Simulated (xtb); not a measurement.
# C2H3ClNSi (SMILES N#C[SiH]CCl): a chain of runs

We compute a geometry optimisation (doublet C2H3ClNSi, GFN1-xTB), then a structure relaxation (doublet C2H3ClNSi, GFN1-xTB), then a reaction path (doublet C2H3ClNSi, GFN1-xTB) of C2H3ClNSi. 

Program for the calculation: xtb 6.7.1.

1 further run of the same task is left out (set aside as unsound or not needed).

### Step 1. The structure to begin with

C2H3ClNSi has 8 atoms, charge 0, and is taken as a doublet. As SMILES, `N#C[SiH]CCl`. The coordinates come from a GFN2-xTB relaxation. This is one conformer, not always the lowest. The run starts from this shape.

Bond lengths: N1–C2 1.154 Å, C2–Si3 1.832 Å, Si3–C4 1.904 Å, C4–Cl5 1.795 Å, Si3–H6 1.449 Å, C4–H7 1.088 Å, C4–H8 1.090 Å. Angles: N1–C2–Si3 173.8°, C2–Si3–C4 111.8°, Si3–C4–Cl5 107.9°, C2–Si3–H6 116.3°, C4–Si3–H6 115.9°, Si3–C4–H7 113.8°, Si3–C4–H8 112.5°, Cl5–C4–H7 107.2°, Cl5–C4–H8 106.7°, H7–C4–H8 108.5°.

### Step 2. A structure relaxation at GFN1-xTB (run 1)

Input file start.xyz:

```xyz
8
C2H3ClNSi
N      1.922990    -1.692910     1.779690
C      1.292430    -0.849120     1.309470
Si     0.463450     0.572620     0.504110
C     -0.639330     0.020170    -0.946490
Cl    -1.366650     1.489440    -1.676580
H     -0.106860     1.568220     1.389650
H     -0.098880    -0.497430    -1.735830
H     -1.467140    -0.610980    -0.624020
```

Launch:

```sh
xtb start.xyz --gfn 1 -u 1 --opt tight > run.log
```

Log:

```text
* xtb version 6.7.1
[...]
          :  # basis functions                  38          :
[...]
          :  # electrons                        27          :
[...]
          :  Hamiltonian                  GFN1-xTB          :
[...]
          :  net charge                          0          :
          :  unpaired electrons                  1          :
[...]
   *** convergence criteria satisfied after 10 iterations ***
[...]
   *** GEOMETRY OPTIMIZATION CONVERGED AFTER 17 ITERATIONS ***
[...]
   *** convergence criteria satisfied after 3 iterations ***
[...]
         ::                     SUMMARY                     ::
         :::::::::::::::::::::::::::::::::::::::::::::::::::::
         :: total energy             -15.020612124177 Eh    ::
         :: gradient norm              0.000335714561 Eh/a0 ::
         :: HOMO-LUMO gap              1.967257261880 eV    ::
         ::.................................................::
         :: SCC energy               -15.175393694845 Eh    ::
         :: -> electrostatic           0.013706332022 Eh    ::
         :: repulsion energy           0.157772597264 Eh    ::
         :: dispersion energy         -0.002991026596 Eh    ::
         :: halogen bond corr.         0.000000000000 Eh    ::
         :: add. restraining           0.000000000000 Eh    ::
         :: total charge              -0.000000000000 e     ::
         :::::::::::::::::::::::::::::::::::::::::::::::::::::
[...]
        14        1.0000           -0.3370541              -9.1717 (HOMO)
        15                         -0.2647587              -7.2045 (LUMO)
[...]
     #   Z sym  total        # sym  WBO       # sym  WBO       # sym  WBO
 ---------------------------------------------------------------------------
     1   7 N    2.977 --     2 C    2.710     3 Si   0.232
     2   6 C    3.883 --     1 N    2.710     3 Si   1.101
     3  14 Si   3.769 --     2 C    1.101     4 C    0.940     6 H    0.929
                             5 Cl   0.512     1 N    0.232
     4   6 C    3.802 --     7 H    0.968     8 H    0.965     3 Si   0.940
                             5 Cl   0.862
     5  17 Cl   1.415 --     4 C    0.862     3 Si   0.512
     6   1 H    1.006 --     3 Si   0.929
     7   1 H    1.016 --     4 C    0.968
     8   1 H    1.010 --     4 C    0.965
 ---------------------------------------------------------------------------
[...]
          | TOTAL ENERGY              -15.020612124177 Eh   |
          | GRADIENT NORM               0.000335714561 Eh/α |
          | HOMO-LUMO GAP               1.967257261880 eV   |
           -------------------------------------------------
[...]
```

Standard error:

```text
normal termination of xtb
```

It also wrote xtbopt.xyz:

```text
8
 energy: -15.020612124177 gnorm: 0.000335714561 xtb: 6.7.1
N            2.09045977426635       -1.52669007756463        1.79004506774495
C            1.32520950769456       -0.76779276386810        1.34268377891811
Si           0.47516259906623        0.57700851858224        0.39240416239852
C           -0.71222168013370       -0.10742276088414       -0.93828300181999
Cl          -0.70977126837891        1.65949512022877       -1.44212624327263
H           -0.36409106461514        1.24670981387705        1.37704620324339
H           -0.36092499722090       -0.68836702340482       -1.78882522194272
H           -1.74381287067846       -0.39293082696643       -0.73294474526939
```

It took 0.12 s on 1 thread of Intel Xeon 6975P-C (Granite Rapids), shared host.

The path in brief:

```csv
step,energy from the first frame kept (eV)
0,0.0000
1,-0.1727
2,-0.2249
3,-0.2694
4,-0.2981
5,-0.3173
6,-0.3290
7,-0.3365
8,-0.3414
9,-0.3435
10,-0.3448
11,-0.3463
12,-0.3478
13,-0.3484
14,-0.3485
15,-0.3485
16,-0.3485
```

After the run. Bond lengths: N1–C2 1.167 Å, C2–Si3 1.853 Å, Si3–C4 1.910 Å, C4–Cl5 1.837 Å, Si3–H6 1.457 Å, C4–H7 1.088 Å, C4–H8 1.090 Å. Angles: N1–C2–Si3 165.8°, C2–Si3–C4 112.5°, Si3–C4–Cl5 81.1°, C2–Si3–H6 104.6°, C4–Si3–H6 106.1°, Si3–C4–H7 122.3°, Si3–C4–H8 123.4°, Cl5–C4–H7 107.4°, Cl5–C4–H8 107.7°, H7–C4–H8 108.2°.

### Step 3. Rotamer: a structure relaxation at GFN1-xTB (run 2)

Input file geom.xyz:

```xyz
8
C2H3ClNSi
N      0.34731000     3.51114000     0.99564000
C      0.42348000     2.38962000     0.73662000
Si     0.46345000     0.57262000     0.50411000
C     -0.63933000     0.02017000    -0.94649000
Cl    -1.36665000     1.48944000    -1.67658000
H      1.76720000    -0.05555000     0.58334000
H     -0.09888000    -0.49743000    -1.73583000
H     -1.46714000    -0.61098000    -0.62402000
```

Launch:

```sh
xtb --gfn 1 -o tight -u 1 -P 1 -- geom.xyz | tee out.txt
```

Log:

```text
* xtb version 6.7.1
[...]
          :  # basis functions                  38          :
[...]
          :  # electrons                        27          :
[...]
          :  Hamiltonian                  GFN1-xTB          :
[...]
          :  net charge                          0          :
          :  unpaired electrons                  1          :
[...]
   *** convergence criteria satisfied after 10 iterations ***
[...]
   *** GEOMETRY OPTIMIZATION CONVERGED AFTER 30 ITERATIONS ***
[...]
   *** convergence criteria satisfied after 3 iterations ***
[...]
         ::                     SUMMARY                     ::
         :::::::::::::::::::::::::::::::::::::::::::::::::::::
         :: total energy             -15.017238273573 Eh    ::
         :: gradient norm              0.000511629293 Eh/a0 ::
         :: HOMO-LUMO gap              2.014570068273 eV    ::
         ::.................................................::
         :: SCC energy               -15.173121187548 Eh    ::
         :: -> electrostatic           0.012677184737 Eh    ::
         :: repulsion energy           0.159041244230 Eh    ::
         :: dispersion energy         -0.003158330255 Eh    ::
         :: halogen bond corr.         0.000000000000 Eh    ::
         :: add. restraining           0.000000000000 Eh    ::
         :: total charge              -0.000000000000 e     ::
         :::::::::::::::::::::::::::::::::::::::::::::::::::::
[...]
        14        1.0000           -0.3399480              -9.2505 (HOMO)
        15                         -0.2659139              -7.2359 (LUMO)
[...]
     #   Z sym  total        # sym  WBO       # sym  WBO       # sym  WBO
 ---------------------------------------------------------------------------
     1   7 N    2.997 --     2 C    2.752     3 Si   0.205
     2   6 C    3.889 --     1 N    2.752     3 Si   1.075
     3  14 Si   3.655 --     2 C    1.075     4 C    0.956     6 H    0.923
                             5 Cl   0.441     1 N    0.205
     4   6 C    3.821 --     8 H    0.968     7 H    0.964     3 Si   0.956
                             5 Cl   0.872
     5  17 Cl   1.364 --     4 C    0.872     3 Si   0.441
     6   1 H    1.005 --     3 Si   0.923
     7   1 H    1.010 --     4 C    0.964
     8   1 H    1.016 --     4 C    0.968
 ---------------------------------------------------------------------------
[...]
          | TOTAL ENERGY              -15.017238273573 Eh   |
          | GRADIENT NORM               0.000511629293 Eh/α |
          | HOMO-LUMO GAP               2.014570068273 eV   |
           -------------------------------------------------
[...]
```

Standard error:

```text
normal termination of xtb
```

Run time: 0.2 s. Hardware: 1 thread of Intel Xeon 6975P-C (Granite Rapids), shared host.

Steps, from the record of the run:

```csv
step,energy from the first frame kept (eV)
0,0.0000
2,-0.1266
4,-0.1491
6,-0.1565
8,-0.1772
10,-0.2035
12,-0.2416
14,-0.2620
16,-0.2818
18,-0.2999
20,-0.3126
22,-0.3193
24,-0.3223
26,-0.3236
28,-0.3239
29,-0.3239
```

After the run. Bond lengths: N1–C2 1.163 Å, C2–Si3 1.847 Å, Si3–C4 1.913 Å, C4–Cl5 1.832 Å, Si3–H6 1.479 Å, C4–H7 1.090 Å, C4–H8 1.089 Å. Angles: N1–C2–Si3 172.6°, C2–Si3–C4 107.1°, Si3–C4–Cl5 84.5°, C2–Si3–H6 101.4°, C4–Si3–H6 110.7°, Si3–C4–H7 122.9°, Si3–C4–H8 121.2°, Cl5–C4–H7 107.8°, Cl5–C4–H8 107.4°, H7–C4–H8 108.0°.

### Step 4. A reaction path at GFN1-xTB (path alp 1.2, path anopt 10, path kpull -0.005, path kpush 0.003) (run 3)

Input file .CHRG:

```
0
```

Input file .UHF:

```
1
```

Input file end.xyz:

```xyz
8

N      0.730307     3.508636     0.607714
C      0.536958     2.363241     0.555064
Si     0.098310     0.572840     0.667100
C     -0.482437     0.025649    -1.071530
Cl    -2.018710     0.929095    -0.648828
H      1.409176    -0.028067     0.994331
H     -0.085349     0.455361    -1.991631
H     -0.758815    -1.007723    -1.275430
```

Input file xtb.inp:

```
$path
   nrun=1
   npoint=25
   anopt=10
   kpush=0.003
   kpull=-0.005
   ppull=0.05
   alp=1.2
$end
```

Input file geom.xyz:

```xyz
8

N      2.09046    -1.52669     1.79004
C      1.32521    -0.76779     1.34268
Si     0.47516     0.57701     0.39240
C     -0.71222    -0.10742    -0.93828
Cl    -0.70977     1.65950    -1.44213
H     -0.36409     1.24671     1.37705
H     -0.36092    -0.68837    -1.78882
H     -1.74381    -0.39293    -0.73294
```

Launch:

```sh
xtb geom.xyz --gfn 1 -I xtb.inp --path end.xyz | tee run.log
```

Log:

```text
* xtb version 6.7.1
[...]
          :  # basis functions                  38          :
[...]
          :  # electrons                        27          :
[...]
          :  Hamiltonian                  GFN1-xTB          :
[...]
          :  net charge                          0          :
          :  unpaired electrons                  1          :
[...]
   *** convergence criteria satisfied after 10 iterations ***
[...]
         ::                     SUMMARY                     ::
         :::::::::::::::::::::::::::::::::::::::::::::::::::::
         :: total energy             -15.020612126549 Eh    ::
         :: gradient norm              0.000333407043 Eh/a0 ::
         :: HOMO-LUMO gap              1.967263370033 eV    ::
         ::.................................................::
         :: SCC energy               -15.175392979096 Eh    ::
         :: -> electrostatic           0.013706155593 Eh    ::
         :: repulsion energy           0.157771880249 Eh    ::
         :: dispersion energy         -0.002991027703 Eh    ::
         :: halogen bond corr.         0.000000000000 Eh    ::
         :: add. restraining           0.000000000000 Eh    ::
         :: total charge               0.000000000000 e     ::
         :::::::::::::::::::::::::::::::::::::::::::::::::::::
[...]
        14        1.0000           -0.3370539              -9.1717 (HOMO)
        15                         -0.2647583              -7.2044 (LUMO)
[...]
     #   Z sym  total        # sym  WBO       # sym  WBO       # sym  WBO
 ---------------------------------------------------------------------------
     1   7 N    2.977 --     2 C    2.710     3 Si   0.232
     2   6 C    3.883 --     1 N    2.710     3 Si   1.101
     3  14 Si   3.769 --     2 C    1.101     4 C    0.940     6 H    0.929
                             5 Cl   0.512     1 N    0.232
     4   6 C    3.802 --     7 H    0.968     8 H    0.965     3 Si   0.940
                             5 Cl   0.862
     5  17 Cl   1.415 --     4 C    0.862     3 Si   0.512
     6   1 H    1.006 --     3 Si   0.929
     7   1 H    1.016 --     4 C    0.968
     8   1 H    1.010 --     4 C    0.965
 ---------------------------------------------------------------------------
[...]
          | TOTAL ENERGY              -15.020612126549 Eh   |
          | GRADIENT NORM               0.000333407043 Eh/α |
          | HOMO-LUMO GAP               1.967263370033 eV   |
           -------------------------------------------------
[...]
```

Standard error:

```text
normal termination of xtb
```

Run time: 2.2 s. Hardware: 1 thread of Intel Xeon 6975P-C (Granite Rapids), shared host.

### Step 5. What came out

```
                                    quantity         value
    run 1, GFN1-xTB: total energy at the end  -15.02061 Eh
              run 1, GFN1-xTB: dipole moment        4.85 D
run 1, GFN1-xTB: HOMO energy (partly filled)      -9.17 eV
                run 1, GFN1-xTB: LUMO energy      -7.20 eV
          run 1, GFN1-xTB: dispersion energy  -7.85 kJ/mol
            rotamer: total energy at the end  -15.01724 Eh
                      rotamer: dipole moment        4.59 D
        rotamer: HOMO energy (partly filled)      -9.25 eV
                        rotamer: LUMO energy      -7.24 eV
                  rotamer: dispersion energy  -8.29 kJ/mol
```

In words: The optimisation (run 1, GFN1-xTB) took 17 steps and changed the energy by -0.349 eV. Mulliken charges (run 1, GFN1-xTB) run from -0.28 on N1 to +0.18 on Si3. The optimisation (rotamer) took 30 steps and changed the energy by -0.324 eV. Mulliken charges (rotamer) run from -0.27 on N1 to +0.18 on Si3. Mulliken charges (run 3, GFN1-xTB) run from -0.28 on N1 to +0.18 on Si3.
